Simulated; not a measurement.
**C2H6BP: molecular dynamics**

The plan is to follow the molecule's vibrations and see whether its bonds hold. The start is relaxed first. Runs: 150 steps of 0.25 fs at constant energy, with velocities drawn for 300 K; 150 steps of 0.5 fs at constant energy, with velocities drawn for 1000 K. SMILES of the start: C=CBP.

Program: an electronic-structure code. Level of theory: RKS LDA/6-31G*. These are calculated values, not measurements.

**1. The system as given**

Bond lengths: C1–C2 1.272 Å, C2–B3 1.547 Å, B3–P4 1.974 Å, C1–H5 1.116 Å, C1–H6 1.110 Å, C2–H7 1.076 Å, B3–H8 1.213 Å, P4–H9 1.529 Å, P4–H10 1.425 Å. Angles: C1–C2–B3 123.1°, C1–C2–H7 120.1°, B3–C2–H7 116.7°, C2–C1–H5 125.1°, C2–C1–H6 123.5°, H5–C1–H6 111.4°, C2–B3–P4 126.2°, C2–B3–H8 120.4°, P4–B3–H8 113.3°, B3–P4–H9 91.3°, B3–P4–H10 93.4°, H9–P4–H10 94.3°.

As a file:

```xyz
10

C    -1.0487   -0.1795   -0.9303
C    -0.3220   -1.0012   -0.2857
B     0.7925   -0.5580    0.6908
P     1.3208    1.3016    1.0902
H    -0.9859    0.9314   -0.8503
H    -1.8677   -0.4905   -1.6112
H    -0.4466   -2.0600   -0.4297
H     1.4986   -1.3834    1.2316
H    -0.1302    1.6903    1.3747
H     1.2724    1.6982   -0.2772
```

**2. Relaxing the start**

Input file input.yaml:

```yaml
crystal:
  periodic: [false, false, false]
  atoms:
    - { symbol: C, position_ang: [-1.0487, -0.1795, -0.9303] }
    - { symbol: C, position_ang: [-0.322, -1.0012, -0.2857] }
    - { symbol: B, position_ang: [0.7925, -0.558, 0.6908] }
    - { symbol: P, position_ang: [1.3208, 1.3016, 1.0902] }
    - { symbol: H, position_ang: [-0.9859, 0.9314, -0.8503] }
    - { symbol: H, position_ang: [-1.8677, -0.4905, -1.6112] }
    - { symbol: H, position_ang: [-0.4466, -2.06, -0.4297] }
    - { symbol: H, position_ang: [1.4986, -1.3834, 1.2316] }
    - { symbol: H, position_ang: [-0.1302, 1.6903, 1.3747] }
    - { symbol: H, position_ang: [1.2724, 1.6982, -0.2772] }
basis:
  gaussian: { orbitals: "6-31G*" }
hamiltonian:
  xc: lda
relax:
  f_tol: 0.02
  max_steps: 40
scf:
  lower_state_search: "off"
```

On the command line:

```sh
$ dft run input.yaml --threads 1 --pin off --max-ram 2048MiB --backend cpu --events-out ev --progress --plain --runs-dir out
```

The program printed (excerpt; [...] marks lines left out):

```text
Warning: RAYON_NUM_THREADS=1 ignored (pool sized by the plan → 1); use --threads N
[...]
Functional definition: SPW92
[...]
949 factors; their error is unknown
[...]
mean field -12071.41903689 eV, -443.6164673040 hartree, gradient 5.2e-6 eV, S^2 0.000000; 0 other end points of the search recorded, 0 dependent functions left out
[...]
reference -12071.41906399 eV, -443.6164682999 hartree; 19, 19 occupied and 57, 57 virtual orbitals, 949 factors
relax step   1: F+E_penalty+E_count = -12071.41903689 eV  Δ(F+E_penalty+E_count) = +0.000e0 eV  max|allowed force component| = 3.525e0 eV/Å  Δτ_max = 0.0000 Å  (19 SCF iters, accepted)
[...]
relax step   5: F+E_penalty+E_count = -12071.73234112 eV  Δ(F+E_penalty+E_count) = -1.624e-2 eV  max|allowed force component| = 1.627e-1 eV/Å  Δτ_max = 0.0522 Å  (21 SCF iters, accepted)
[...]
relax step   9: F+E_penalty+E_count = -12071.99651297 eV  Δ(F+E_penalty+E_count) = -1.054e-1 eV  max|allowed force component| = 6.041e-1 eV/Å  Δτ_max = 0.2000 Å  (20 SCF iters, accepted)
[...]
relax step  13: F+E_penalty+E_count = -12072.11984176 eV  Δ(F+E_penalty+E_count) = -5.811e-3 eV  max|allowed force component| = 2.681e-1 eV/Å  Δτ_max = 0.0372 Å  (21 SCF iters, accepted)
[...]
relax step  16: F+E_penalty+E_count = -12072.12470482 eV  Δ(F+E_penalty+E_count) = +2.110e-5 eV  max|allowed force component| = 3.642e-2 eV/Å  Δτ_max = 0.0216 Å  (22 SCF iters, rejected (line search))
[...]
relax step  17: F+E_penalty+E_count = -12072.12529008 eV  Δ(F+E_penalty+E_count) = -5.642e-4 eV  max|allowed force component| = 1.327e-2 eV/Å  Δτ_max = 0.0083 Å  (22 SCF iters, accepted)
Total energy: -12072.12531740 eV, -443.6424226341 hartree
Atom 0 at    -1.060696    -0.276583    -1.174062 Å, force     0.005336     0.007198     0.013272 eV/Å
Atom 1 at    -0.267208    -1.040233    -0.401065 Å, force    -0.011673    -0.008622    -0.008587 eV/Å
Atom 2 at     0.585398    -0.481180     0.747845 Å, force     0.010895     0.008585    -0.003288 eV/Å
Atom 3 at     1.393660     1.202772     0.698104 Å, force    -0.008974    -0.006977     0.008469 eV/Å
Atom 4 at    -1.099516     0.816028    -1.041808 Å, force    -0.002059    -0.007274    -0.002938 eV/Å
Atom 5 at    -1.726625    -0.694663    -1.943002 Å, force     0.001044     0.002958    -0.005632 eV/Å
Atom 6 at    -0.316152    -2.131266    -0.558876 Å, force     0.002506     0.000599     0.004565 eV/Å
Atom 7 at     0.913215    -1.189077     1.673469 Å, force    -0.001088     0.001431    -0.000978 eV/Å
Atom 8 at     1.186979     1.706096     2.018864 Å, force     0.000755     0.001577    -0.010848 eV/Å
Atom 9 at     0.474144     2.037005    -0.016568 Å, force     0.003258     0.000525     0.005966 eV/Å
Dipole moment:    -0.303049     0.025187    -0.101919 e Å
Checks for a lower state left out: stability, starts, cluster_reference, orbital_swaps, neighbouring_geometries, increment
```

It took 25 s on 1 thread of Arm Neoverse V1, shared host; peak memory 0.11 GiB.

Relaxation path:

```tsv
step	energy from step 1 (eV)	largest force component (eV/Å)
1	0.0000	3.5247
2	-0.2366	1.2344
3	-0.2712	0.7761
4	-0.2971	0.3379
5	-0.3133	0.1627
6	-0.3533	0.4417
7	-0.4019	0.8830
8	-0.4720	1.0445
9	-0.5775	0.6041
10	-0.6377	0.3344
11	-0.6775	0.4207
12	-0.6950	0.4301
13	-0.7008	0.2681
14	-0.7043	0.1262
15	-0.7057	0.0791
16x	-0.7057	0.0364
17	-0.7063	0.0133
```

Step 1 is the start. 1 step was tried and not accepted (marked x).

After: Bond lengths: C1–C2 1.345 Å, C2–B3 1.536 Å, B3–P4 1.869 Å, C1–H5 1.101 Å, C1–H6 1.100 Å, C2–H7 1.103 Å, B3–H8 1.211 Å, P4–H9 1.428 Å, P4–H10 1.433 Å. Angles: C1–C2–B3 123.4°, C1–C2–H7 116.9°, B3–C2–H7 119.4°, C2–C1–H5 121.0°, C2–C1–H6 122.9°, H5–C1–H6 116.1°, C2–B3–P4 123.2°, C2–B3–H8 120.6°, P4–B3–H8 115.5°, B3–P4–H9 103.3°, B3–P4–H10 105.1°, H9–P4–H10 99.4°.

**3. Run 1**

150 steps of 0.25 fs at constant energy, with velocities drawn for 300 K, from the relaxed start.

Input file input.yaml:

```yaml
crystal:
  periodic: [false, false, false]
  atoms:
    - { symbol: C, position_ang: [-1.060696, -0.276583, -1.174062] }
    - { symbol: C, position_ang: [-0.267208, -1.040233, -0.401065] }
    - { symbol: B, position_ang: [0.585398, -0.48118, 0.747845] }
    - { symbol: P, position_ang: [1.39366, 1.202772, 0.698104] }
    - { symbol: H, position_ang: [-1.099516, 0.816028, -1.041808] }
    - { symbol: H, position_ang: [-1.726625, -0.694663, -1.943002] }
    - { symbol: H, position_ang: [-0.316152, -2.131266, -0.558876] }
    - { symbol: H, position_ang: [0.913215, -1.189077, 1.673469] }
    - { symbol: H, position_ang: [1.186979, 1.706096, 2.018864] }
    - { symbol: H, position_ang: [0.474144, 2.037005, -0.016568] }
basis:
  gaussian: { orbitals: "6-31G*" }
hamiltonian:
  xc: lda
md:
  timestep: 0.25
  n_steps: 150
  ensemble: nve
  temperature: 300.0
  initial_velocities: maxwell_boltzmann
  seed: 339222
scf:
  lower_state_search: "off"
```

On the command line:

```sh
$ dft run input.yaml --threads 1 --pin off --max-ram 2048MiB --backend cpu --events-out ev --progress --plain --runs-dir out
```

The program printed (excerpt; [...] marks lines left out):

```text
Warning: RAYON_NUM_THREADS=1 ignored (pool sized by the plan → 1); use --threads N
[...]
[... 1 set-up line as earlier in the session ...]
[...]
949 factors; their error is unknown
[...]
mean field -12072.12532433 eV, -443.6424228888 hartree, gradient 7.7e-6 eV, S^2 0.000000; 0 other end points of the search recorded, 0 dependent functions left out
[...]
reference -12072.12535171 eV, -443.6424238949 hartree; 19, 19 occupied and 57, 57 virtual orbitals, 949 factors
md step     0: t =     0.00 fs  T =   300.0 K  F+E_penalty+E_count = -12072.12532433 eV  E_kin = 0.310224 eV  conserved = -12071.81510034 eV  (18 SCF iters)
[...]
md step    18: t =     4.50 fs  T =   185.8 K  F+E_penalty+E_count = -12072.00697441 eV  E_kin = 0.192118 eV  conserved = -12071.81485681 eV  (22 SCF iters)
[...]
md step    36: t =     9.00 fs  T =   131.7 K  F+E_penalty+E_count = -12071.95095941 eV  E_kin = 0.136184 eV  conserved = -12071.81477517 eV  (22 SCF iters)
[...]
md step    54: t =    13.50 fs  T =   175.5 K  F+E_penalty+E_count = -12071.99643336 eV  E_kin = 0.181516 eV  conserved = -12071.81491694 eV  (22 SCF iters)
[...]
md step    72: t =    18.00 fs  T =   176.8 K  F+E_penalty+E_count = -12071.99769042 eV  E_kin = 0.182820 eV  conserved = -12071.81487037 eV  (22 SCF iters)
md step    73: t =    18.25 fs  T =   180.2 K  F+E_penalty+E_count = -12072.00122627 eV  E_kin = 0.186353 eV  conserved = -12071.81487358 eV  (22 SCF iters)
md step    74: t =    18.50 fs  T =   183.9 K  F+E_penalty+E_count = -12072.00499592 eV  E_kin = 0.190118 eV  conserved = -12071.81487833 eV  (22 SCF iters)
```

**4. More of the same log: dynamics from the start**

The log, continued (excerpt; [...] marks lines left out):

```text
md step    75: t =    18.75 fs  T =   187.6 K  F+E_penalty+E_count = -12072.00891588 eV  E_kin = 0.194030 eV  conserved = -12071.81488561 eV  (22 SCF iters)
[...]
md step    94: t =    23.50 fs  T =   107.8 K  F+E_penalty+E_count = -12071.92620974 eV  E_kin = 0.111443 eV  conserved = -12071.81476711 eV  (23 SCF iters)
[...]
md step   113: t =    28.25 fs  T =   137.7 K  F+E_penalty+E_count = -12071.95730783 eV  E_kin = 0.142379 eV  conserved = -12071.81492902 eV  (22 SCF iters)
[...]
md step   132: t =    33.00 fs  T =   142.7 K  F+E_penalty+E_count = -12071.96247193 eV  E_kin = 0.147525 eV  conserved = -12071.81494732 eV  (23 SCF iters)
[...]
md step   149: t =    37.25 fs  T =   120.3 K  F+E_penalty+E_count = -12071.93926024 eV  E_kin = 0.124392 eV  conserved = -12071.81486810 eV  (23 SCF iters)
[...]
Atom 1 at    -0.226954    -1.053491    -0.479868 Å, force    -0.721265     0.639025    -0.577237 eV/Å
Atom 2 at     0.549312    -0.432018     0.687582 Å, force    -0.202709    -0.301095     0.709587 eV/Å
Atom 3 at     1.455586     1.220988     0.752520 Å, force    -0.434978     0.087445     0.187226 eV/Å
Atom 4 at    -1.281286     0.746560    -0.990967 Å, force    -0.154918    -0.380294    -0.074190 eV/Å
Atom 5 at    -1.856714    -0.850180    -1.885115 Å, force     0.131303     0.346057     0.336167 eV/Å
Atom 6 at    -0.191109    -2.131655    -0.697724 Å, force     0.044331    -0.118441     0.144074 eV/Å
Atom 7 at     0.614281    -1.075147     1.766571 Å, force     0.070783     0.451994    -0.755933 eV/Å
Atom 8 at     0.740010     1.775099     1.911317 Å, force     0.388215    -0.102449    -0.679315 eV/Å
Atom 9 at     0.945310     2.018761    -0.359943 Å, force    -0.092771    -0.255577     0.521233 eV/Å
Dipole moment:    -0.282602     0.020599    -0.159910 e Å
Checks for a lower state left out: stability, starts, cluster_reference, orbital_swaps, neighbouring_geometries, increment
```

It took 2.8 min on 1 thread of Arm Neoverse V1, shared host; peak memory 0.1 GiB.

**5. The trajectory**

The trajectory, every 8 steps (energies from step 0):

```tsv
time (fs)	T (K)	potential energy change (meV/atom)	total energy change (meV/atom)
0.0	300	0.0	0.00
2.0	220	8.3	0.03
4.0	175	13.0	0.03
6.0	209	9.4	0.01
8.0	152	15.3	0.03
10.0	135	17.1	0.03
12.0	165	13.9	0.02
14.0	175	13.0	0.02
16.0	163	14.2	0.02
18.0	177	12.8	0.02
20.0	203	10.1	0.01
22.0	165	14.0	0.02
24.0	98	20.9	0.04
26.0	127	18.0	0.02
28.0	142	16.4	0.01
30.0	116	19.1	0.03
32.0	144	16.2	0.01
34.0	126	18.0	0.02
36.0	105	20.2	0.03
37.5	125	18.2	0.02
```

time (fs), T (K) and a bar:
```
      0.0        300 ##############################
      1.8        234 ####################
      3.2        173 ###########
      5.0        198 ###############
      6.5        202 ################
      8.2        145 #######
      9.8        133 #####
     11.5        159 #########
     13.0        174 ###########
     14.8        170 ###########
     16.2        163 ##########
     18.0        177 ############
     19.5        198 ###############
     21.2        190 ##############
     22.8        133 #####
     24.5         97 
     26.0        127 ####
     27.8        145 #######
     29.2        120 ###
     31.0        129 #####
     32.5        146 #######
     34.2        122 ####
     35.8        105 #
     37.5        125 ####
```

**6. Positions and forces**

Positions (Å) and forces (eV/Å):

```xyz
10
time_fs=4.8 T=192 dE=0.1117
C    -1.083   -0.301   -1.158   -0.976    1.118   -1.601
C    -0.265   -1.035   -0.427    0.894   -0.673    1.125
B     0.577   -0.461    0.748   -0.155   -0.008   -0.977
P     1.407    1.207    0.710    0.331   -0.527   -0.552
H    -1.070    0.801   -1.105   -0.082   -0.009    0.308
H    -1.778   -0.664   -1.955    0.368   -0.163    0.483
H    -0.285   -2.127   -0.568   -0.072   -0.085    0.031
H     0.883   -1.183    1.625    0.124   -0.455    0.707
H     1.097    1.697    1.980   -0.188    0.352    0.616
H     0.484    1.912   -0.092   -0.245    0.450   -0.140
10
time_fs=9.5 T=131 dE=0.1751
C    -1.116   -0.309   -1.163    1.090    0.628    0.244
C    -0.250   -1.039   -0.436   -0.180   -0.064    0.202
B     0.568   -0.444    0.733    0.391   -1.422    0.635
P     1.422    1.208    0.719   -0.735    0.647    0.148
H    -1.060    0.788   -1.109   -0.264    0.125    0.246
H    -1.793   -0.681   -1.910   -0.545   -0.548   -0.498
H    -0.267   -2.136   -0.569   -0.061    0.043    0.063
H     0.866   -1.235    1.682   -0.355    0.784   -0.722
H     0.981    1.742    2.026    0.202   -0.248   -0.815
H     0.463    1.866   -0.180    0.458    0.055    0.497
10
time_fs=14.0 T=175 dE=0.1299
C    -1.134   -0.307   -1.169    0.615   -0.970   -0.127
C    -0.237   -1.044   -0.441   -0.985    0.617   -0.527
B     0.564   -0.449    0.727    0.133   -0.131   -0.425
P     1.433    1.212    0.727   -0.395    0.088   -0.222
H    -1.102    0.793   -1.067   -0.345   -0.126   -0.047
H    -1.863   -0.772   -1.913    0.755    0.591    0.818
H    -0.263   -2.140   -0.560   -0.051   -0.011   -0.027
H     0.795   -1.170    1.641    0.040   -0.281    0.550
H     0.901    1.752    1.949    0.075   -0.031   -0.067
H     0.514    1.845   -0.184    0.157    0.255    0.073
10
time_fs=18.8 T=188 dE=0.1164
C    -1.139   -0.317   -1.173    1.406    0.134    1.349
C    -0.240   -1.040   -0.453   -0.460    0.222   -0.200
B     0.564   -0.459    0.713    0.075    0.183   -0.048
P     1.441    1.217    0.735    0.178   -0.567   -0.466
H    -1.210    0.776   -1.028   -0.027   -0.108   -0.118
H    -1.845   -0.792   -1.814   -0.822   -0.402   -0.858
H    -0.269   -2.142   -0.557   -0.029    0.107   -0.137
H     0.721   -1.142    1.690    0.037   -0.134    0.194
H     0.825    1.761    1.866   -0.171    0.212    0.756
H     0.596    1.878   -0.181   -0.187    0.354   -0.471
10
time_fs=23.5 T=108 dE=0.1991
C    -1.129   -0.328   -1.162   -1.962    0.021   -0.968
C    -0.249   -1.033   -0.468    1.004   -0.679    0.845
B     0.564   -0.466    0.700   -0.089   -0.062    1.022
P     1.450    1.220    0.740   -1.004    0.467    0.103
H    -1.323    0.742   -1.012    0.347    0.158   -0.020
H    -1.906   -0.838   -1.810    0.761    0.434    0.359
H    -0.280   -2.128   -0.582    0.041   -0.086   -0.155
H     0.658   -1.140    1.771    0.022    0.523   -0.996
H     0.735    1.794    1.898    0.516   -0.403   -0.486
H     0.659    1.968   -0.249    0.365   -0.374    0.296
10
time_fs=28.0 T=142 dE=0.1636
C    -1.144   -0.337   -1.161   -0.731    0.718    0.124
C    -0.244   -1.036   -0.470    0.643   -0.470    0.366
B     0.563   -0.471    0.701   -0.273    1.217   -0.842
P     1.452    1.224    0.745   -0.405   -0.229   -0.116
H    -1.366    0.733   -1.002    0.438   -0.010   -0.002
H    -1.877   -0.834   -1.786   -0.259   -0.279   -0.506
H    -0.282   -2.127   -0.634    0.143   -0.052    0.005
H     0.605   -1.066    1.705    0.222   -0.612    0.857
H     0.733    1.765    1.865    0.177   -0.042   -0.008
H     0.774    1.996   -0.275    0.045   -0.241    0.120
10
time_fs=32.8 T=145 dE=0.1607
C    -1.172   -0.338   -1.159    0.564   -0.839    0.403
C    -0.230   -1.047   -0.468   -0.802    0.245   -0.909
B     0.558   -0.456    0.692   -0.095    0.425    0.391
P     1.453    1.226    0.749    0.557   -1.257   -0.163
H    -1.331    0.732   -0.992    0.042    0.170   -0.034
H    -1.872   -0.864   -1.839    0.158    0.299    0.128
H    -0.255   -2.133   -0.685    0.186    0.078    0.209
H     0.592   -1.074    1.748    0.172    0.112   -0.243
H     0.757    1.733    1.843   -0.333    0.457    0.642
H     0.898    1.988   -0.290   -0.448    0.308   -0.425
10
time_fs=37.5 T=125 dE=0.1816
C    -1.189   -0.349   -1.149    0.972   -0.367    0.188
C    -0.227   -1.054   -0.480   -0.721    0.639   -0.577
B     0.549   -0.432    0.688   -0.203   -0.301    0.710
P     1.456    1.221    0.752   -0.435    0.087    0.187
H    -1.281    0.747   -0.991   -0.155   -0.380   -0.074
H    -1.857   -0.850   -1.885    0.131    0.346    0.336
H    -0.191   -2.132   -0.698    0.044   -0.118    0.144
H     0.614   -1.075    1.767    0.071    0.452   -0.756
H     0.740    1.775    1.911    0.388   -0.102   -0.679
H     0.945    2.019   -0.360   -0.093   -0.256    0.521
```

Reading of run 1. The temperature starts at 300 K and averages 137 K in the second half, where it ranges from 97 to 203 K. About half is expected from a start at a minimum: kinetic energy passes into potential energy until both shares match. The total energy strays from its start by at most 0.04 meV/atom, 0.2 % of the mean kinetic energy, which is good for a step of 0.25 fs. No bond forms or breaks.

**7. Run 2**

150 steps of 0.5 fs at constant energy, with velocities drawn for 1000 K, from the relaxed start.

input.yaml, as its differences from that of step 3:

```diff
@@ -18,8 +18,8 @@
 md:
-  timestep: 0.25
+  timestep: 0.5
   n_steps: 150
   ensemble: nve
-  temperature: 300.0
+  temperature: 1000.0
   initial_velocities: maxwell_boltzmann
-  seed: 339222
+  seed: 281546
 scf:
```

On the command line:

```sh
$ dft run input.yaml --threads 1 --pin off --max-ram 2048MiB --backend cpu --events-out ev --progress --plain --runs-dir out
```

The program printed (excerpt; [...] marks lines left out):

```text
Warning: RAYON_NUM_THREADS=1 ignored (pool sized by the plan → 1); use --threads N
[...]
[... 1 set-up line as earlier in the session ...]
[...]
949 factors; their error is unknown
[...]
mean field -12072.12532433 eV, -443.6424228888 hartree, gradient 7.7e-6 eV, S^2 0.000000; 0 other end points of the search recorded, 0 dependent functions left out
[...]
reference -12072.12535171 eV, -443.6424238949 hartree; 19, 19 occupied and 57, 57 virtual orbitals, 949 factors
md step     0: t =     0.00 fs  T =  1000.0 K  F+E_penalty+E_count = -12072.12532433 eV  E_kin = 1.034080 eV  conserved = -12071.09124434 eV  (18 SCF iters)
[...]
md step    18: t =     9.00 fs  T =   476.0 K  F+E_penalty+E_count = -12071.57729538 eV  E_kin = 0.492256 eV  conserved = -12071.08503952 eV  (22 SCF iters)
[...]
md step    36: t =    18.00 fs  T =   515.7 K  F+E_penalty+E_count = -12071.62109255 eV  E_kin = 0.533280 eV  conserved = -12071.08781260 eV  (23 SCF iters)
[...]
md step    54: t =    27.00 fs  T =   450.2 K  F+E_penalty+E_count = -12071.55312967 eV  E_kin = 0.465537 eV  conserved = -12071.08759247 eV  (22 SCF iters)
[...]
md step    72: t =    36.00 fs  T =   496.6 K  F+E_penalty+E_count = -12071.60077848 eV  E_kin = 0.513531 eV  conserved = -12071.08724736 eV  (22 SCF iters)
md step    73: t =    36.50 fs  T =   538.9 K  F+E_penalty+E_count = -12071.64505417 eV  E_kin = 0.557236 eV  conserved = -12071.08781796 eV  (22 SCF iters)
md step    74: t =    37.00 fs  T =   569.8 K  F+E_penalty+E_count = -12071.67732900 eV  E_kin = 0.589227 eV  conserved = -12071.08810178 eV  (22 SCF iters)
```

**8. More of the same log: dynamics from the start**

The log, continued (excerpt; [...] marks lines left out):

```text
md step    75: t =    37.50 fs  T =   584.4 K  F+E_penalty+E_count = -12071.69255710 eV  E_kin = 0.604353 eV  conserved = -12071.08820382 eV  (22 SCF iters)
[...]
md step    94: t =    47.00 fs  T =   346.0 K  F+E_penalty+E_count = -12071.44453441 eV  E_kin = 0.357782 eV  conserved = -12071.08675252 eV  (22 SCF iters)
[...]
md step   113: t =    56.50 fs  T =   269.2 K  F+E_penalty+E_count = -12071.36261082 eV  E_kin = 0.278383 eV  conserved = -12071.08422737 eV  (23 SCF iters)
[...]
md step   132: t =    66.00 fs  T =   441.3 K  F+E_penalty+E_count = -12071.54375603 eV  E_kin = 0.456313 eV  conserved = -12071.08744253 eV  (21 SCF iters)
[...]
md step   149: t =    74.50 fs  T =   540.6 K  F+E_penalty+E_count = -12071.64568240 eV  E_kin = 0.559038 eV  conserved = -12071.08664417 eV  (22 SCF iters)
[...]
Atom 1 at    -0.186314    -1.010566    -0.430414 Å, force    -1.567003     2.599527    -0.469212 eV/Å
Atom 2 at     0.530880    -0.484427     0.848424 Å, force    -0.145564     0.006357    -1.010159 eV/Å
Atom 3 at     1.391802     1.182618     0.672701 Å, force    -0.361710    -0.201442     0.429843 eV/Å
Atom 4 at    -1.421175     0.703584    -0.678492 Å, force    -0.106384     0.027345    -0.710159 eV/Å
Atom 5 at    -1.583417    -0.723472    -2.098084 Å, force     0.323351     1.125978     1.410104 eV/Å
Atom 6 at     0.009049    -2.024144    -0.733813 Å, force     0.136987    -0.835996    -0.486812 eV/Å
Atom 7 at     0.744612    -1.298012     1.722246 Å, force     0.171541     0.391280     0.186096 eV/Å
Atom 8 at     1.361279     1.786739     2.011039 Å, force    -0.169931     0.048940    -0.877671 eV/Å
Atom 9 at     0.615054     2.022067    -0.278505 Å, force     0.301869    -0.525153     0.966678 eV/Å
Dipole moment:    -0.220440     0.080402    -0.080127 e Å
Checks for a lower state left out: stability, starts, cluster_reference, orbital_swaps, neighbouring_geometries, increment
```

Wall time 2.9 min (1 thread of Arm Neoverse V1, shared host); peak memory 0.1 GiB.

[end of part 1 of 2]
